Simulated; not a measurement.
# TeMoO: how the settings move a single-point run

Aim: see which settings change the result for TeMoO, by how much, and at what cost. The cell is built on a prototype (Janus 1T monolayer) and needn't be the phase found in nature.

Computed with an electronic-structure code (reference: DFT, PBEsol, plane waves, PAW, unless a step's input says otherwise).

2 further runs of the same task are left out: 1 for a known fault of the program, 1 that didn't finish.

## Step 1: The structure to begin with

The structure is trigonal, space group P3m1 (No. 156). The conventional cell has a = 3.229 Å, b = 3.229 Å, c = 29.973 Å, α = 90.00°, β = 90.00°, γ = 120.00°. Mo (site symmetry 3m) is surrounded by 3 O at 2.07 Å and 3 Te at 2.74 Å. Around O (site symmetry 3m) lie 3 Mo at 2.07 Å. Around Te (site symmetry 3m) lie 3 Mo at 2.74 Å.

Coordinates:

```xyz
3
Lattice="3.2288 0.0000 0.0000 -1.6144 2.7962 0.0000 0.0000 0.0000 29.9732" Properties=species:S:1:pos:R:3 pbc="T T T"
Mo    0.0000    0.0000    9.3676
O     0.0000    1.8641   10.2708
Te    1.6144    0.9321    7.3616
```

## Step 2: The reference run

input.yaml reads:

```yaml
crystal:
  lattice:
    - [3.2287902937, 0.0, 0.0]
    - [-1.6143951469, 2.7962144178, 0.0]
    - [0.0, 0.0, 29.9731591336]
  atoms:
    - { symbol: Mo, position: [0.0, 0.0, 0.3125316802] }
    - { symbol: O, position: [0.3333333333, 0.6666666667, 0.3426671695] }
    - { symbol: Te, position: [0.6666666667, 0.3333333333, 0.2456070974] }
  periodic: [true, true, false]
kpoints:
  mp_grid: { grid: [6, 6, 1] }
hamiltonian:
  xc: pbesol
scf:
  occupations: { method: fermi_dirac, width: 0.02 }
  n_extra_bands: 4
output:
  forces: true
  stress: true
  eigenvalues: true
```

Started as:

```bash
dft run input.yaml --threads 4 --pin off --max-ram 4608MiB --backend cpu --events-out ev --progress --plain --runs-dir out
```

## Step 3: Variant: occupations.method methfessel_paxton, occupations.width 0.001

input.yaml: that of step 2 with these lines changed.

```diff
@@ -15,3 +15,3 @@
 scf:
-  occupations: { method: fermi_dirac, width: 0.02 }
+  occupations: { method: methfessel_paxton, width: 0.001 }
   n_extra_bands: 4
```

## Step 4: Variant: ecutrho_ratio 8

input.yaml: that of step 2 with these lines changed.

```diff
@@ -17,2 +17,3 @@
   n_extra_bands: 4
+  max_iter: 51
 output:
@@ -21 +22,3 @@
   eigenvalues: true
+basis:
+  ecutrho_ratio: 8
```

## Step 5: Changed: preconditioner resta

input.yaml: that of step 2 with these lines changed.

```diff
@@ -17,2 +17,3 @@
   n_extra_bands: 4
+  mixing: { preconditioner: resta }
 output:
```

## Step 6: Variant: ecutwfc 600

input.yaml: that of step 2 with these lines changed.

```diff
@@ -21 +21,3 @@
   eigenvalues: true
+basis:
+  ecutwfc: 600
```

## Step 7: Changed: ecutwfc 900

input.yaml: that of step 2 with these lines changed.

```diff
@@ -21 +21,3 @@
   eigenvalues: true
+basis:
+  ecutwfc: 900
```

## Step 8: Variant: xc_grid 1

input.yaml: that of step 2 with these lines changed.

```diff
@@ -21 +21,3 @@
   eigenvalues: true
+basis:
+  xc_grid: 1
```

What does the calculation give? Wanted: for each run, ending; energy change; gap; force.

As calculated:

```
                                                             run     ending        energy change  gap (eV)  force (eV/Å)  cycles   time
                                                       reference  converged                    0      0.00          0.28       7  2.8 s
1: occupations.method methfessel_paxton, occupations.width 0.001  converged  +0.3 meV/atom (σ→0)      0.00          0.28      22  4.6 s
                                              2: ecutrho_ratio 8  converged         0.0 meV/atom      0.00          0.28       7  3.4 s
                                         3: preconditioner resta  converged         0.0 meV/atom      0.00          0.28      10  3.1 s
                                                  4: ecutwfc 600  converged        -2.8 meV/atom      0.00          0.28       8  4.5 s
                                                  5: ecutwfc 900  converged        -3.2 meV/atom      0.00          0.28       7  7.5 s
                                                    6: xc_grid 1  converged         0.0 meV/atom      0.00          0.28       7  2.6 s
```

Residual by cycle in the longest SCF loop of each run; runs are numbered as in the table. The quantity is the density residual dr2, in eV.

```
cycle  reference    run 1    run 2   run 3    run 4    run 5    run 6
    1      0.083    0.083   0.0816   0.083   0.0813   0.0828    0.083
    3    0.00158   0.0621  0.00166  0.0354  0.00152  0.00142  0.00158
    5     1.1e-5   0.0576   1.2e-5  2.6e-4   1.4e-5   1.3e-5   1.1e-5
    7     8.9e-8   0.0149   4.8e-8  1.9e-5   1.3e-7   3.8e-8   8.5e-8
    9          -  0.00163        -  1.1e-7        -        -        -
   11          -   4.8e-4        -       -        -        -        -
   12          -   3.4e-4        -       -        -        -        -
   14          -   2.3e-4        -       -        -        -        -
   16          -   9.9e-5        -       -        -        -        -
   18          -   4.7e-6        -       -        -        -        -
   20          -   1.3e-6        -       -        -        -        -
   22          -   3.7e-8        -       -        -        -        -
```

What this shows: Of the variants the dearest is «ecutwfc 900» (7.5 s), the cheapest «xc_grid 1» (2.6 s), on a shared host. The reference has no spin polarisation; with Mo present, a magnetic state may lie lower.

Time and hardware: 7 timed runs behind this (inputs of 3 atoms) took 2.6 to 7.5 s of wall time each (median 3.4 s), on 4 threads of Arm Neoverse N1. For example: PBEsol single point, 2.8 s. The machines were shared, and the program was a development build.
